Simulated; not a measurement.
**CF3NSi: geometry optimisation**

Aim: relax CF3NSi at this level.

The runs use an electronic-structure code; RKS PBE0-D4/def2-SVPD.

## 1. The starting structure

SMILES `N#C[Si](F)(F)F`, 6 atoms, charge 0, spin multiplicity 1.

Atoms are counted from 1 here; the program's logs count them from 0.

Bond lengths: N1–C2 1.170 Å, C2–Si3 1.832 Å, Si3–F4 1.614 Å, Si3–F5 1.614 Å, Si3–F6 1.614 Å. Angles: N1–C2–Si3 179.8°, C2–Si3–F4 109.6°, C2–Si3–F5 109.6°, C2–Si3–F6 109.6°, F4–Si3–F5 109.3°, F4–Si3–F6 109.3°, F5–Si3–F6 109.3°.

Coordinates:

```
N     2.1793   -0.7270    0.9163
C     1.1494   -0.3846    0.4788
Si   -0.4640    0.1447   -0.2081
F    -1.3401   -1.1546   -0.5937
F    -0.2228    1.0385   -1.5300
F    -1.2598    1.0189    0.8906
```

## 2. Relaxation

The input, input.yaml:

```yaml
crystal:
  periodic: [false, false, false]
  atoms:
    - { symbol: "N", position_ang: [2.179306, -0.727047, 0.916266] }
    - { symbol: C, position_ang: [1.14942, -0.384577, 0.478784] }
    - { symbol: Si, position_ang: [-0.464028, 0.14465, -0.20805] }
    - { symbol: F, position_ang: [-1.340064, -1.154581, -0.593723] }
    - { symbol: F, position_ang: [-0.222812, 1.038517, -1.530019] }
    - { symbol: F, position_ang: [-1.259822, 1.018938, 0.890643] }
basis:
  gaussian: { orbitals: def2-SVPD }
hamiltonian:
  xc: pbe0
  dispersion: d4
output:
  forces: true
relax:
  f_tol: 0.003
  max_steps: 120
```

The run is started by

```sh
> dft run input.yaml --threads 1 --pin off --max-ram 2560MiB --backend cpu --events-out ev --progress --plain --runs-dir out
```

The log of the run (excerpt; [...] marks lines left out):

```text
Warning: RAYON_NUM_THREADS=1 ignored (pool sized by the plan → 1); use --threads N
[...]
Functional definition: PBE0
[...]
1144 factors; their error is unknown
[...]
mean field -18535.45630485 eV, -681.1654554198 hartree, gradient 6.7e-5 eV, S^2 0.000000; 0 other end points of the search recorded, 0 dependent functions left out
[...]
reference -18535.45634158 eV, -681.1654567695 hartree; 27, 27 occupied and 106, 106 virtual orbitals, 1144 factors
relax step   1: F+E_penalty+E_count = -18535.56900886 eV  Δ(F+E_penalty+E_count) = +0.000e0 eV  max|allowed force component| = 1.454e0 eV/Å  Δτ_max = 0.0000 Å  (26 SCF iters, accepted)
[...]
relax step   4: F+E_penalty+E_count = -18535.60137593 eV  Δ(F+E_penalty+E_count) = -2.584e-5 eV  max|allowed force component| = 1.352e-2 eV/Å  Δτ_max = 0.0006 Å  (21 SCF iters, accepted)
[...]
relax step   5: F+E_penalty+E_count = -18535.60138557 eV  Δ(F+E_penalty+E_count) = -9.643e-6 eV  max|allowed force component| = 8.064e-4 eV/Å  Δτ_max = 0.0014 Å  (32 SCF iters, accepted)
1144 factors; their error is unknown
mean field -18535.48807465 eV, -681.1666229383 hartree, gradient 2.2e-5 eV, S^2 0.000000; 1 other end points of the search recorded, 0 dependent functions left out
[...]
reference -18535.48811130 eV, -681.1666242852 hartree; 27, 27 occupied and 106, 106 virtual orbitals, 1144 factors
Total energy: -18535.60142222 eV, -681.1707883847 hartree
Atom 0 at     2.161716    -0.719185     0.909187 Å, force    -0.000288     0.000214    -0.000097 eV/Å
Atom 1 at     1.143040    -0.384137     0.475743 Å, force     0.000806    -0.000377     0.000331 eV/Å
Atom 2 at    -0.464238     0.144274    -0.208200 Å, force    -0.000507     0.000134    -0.000251 eV/Å
Atom 3 at    -1.328815    -1.140911    -0.588844 Å, force    -0.000003     0.000228     0.000008 eV/Å
Atom 4 at    -0.222269     1.027640    -1.514032 Å, force    -0.000087    -0.000097     0.000164 eV/Å
Atom 5 at    -1.247434     1.008219     0.880047 Å, force     0.000079    -0.000103    -0.000155 eV/Å
Dipole moment:    -0.237106     0.078003    -0.100881 e Å
```

Run time: 28 s. Hardware: 1 thread of Arm Neoverse V2, shared host; peak memory 0.29 GiB.

Step by step:

```csv
step,energy from step 1 (eV),largest force component (eV/Å)
1,0.0000,1.4541
2,-0.0259,0.3267
3,-0.0323,0.0352
4,-0.0324,0.0135
5,-0.0324,0.0008
```

Bond lengths before and after, largest changes first:

```csv
bond,before (Å),after (Å),change (Å)
Si3–F6,1.614,1.595,-0.019
Si3–F5,1.614,1.595,-0.019
Si3–F4,1.614,1.595,-0.019
N1–C2,1.170,1.157,-0.014
C2–Si3,1.832,1.825,-0.007
```

## 3. Results

| quantity | value |
| --- | --- |
| energy gained | 0.0324 eV |
| root mean square move | 0.016 Å |
| dipole moment | 1.29 D |

In words: Bond lengths: N1–C2 1.157 Å, C2–Si3 1.825 Å, Si3–F4 1.595 Å, Si3–F5 1.595 Å, Si3–F6 1.595 Å. Angles: N1–C2–Si3 180.0°, C2–Si3–F4 109.5°, C2–Si3–F5 109.5°, C2–Si3–F6 109.5°, F4–Si3–F5 109.5°, F4–Si3–F6 109.5°, F5–Si3–F6 109.5°. No frequencies were computed here.
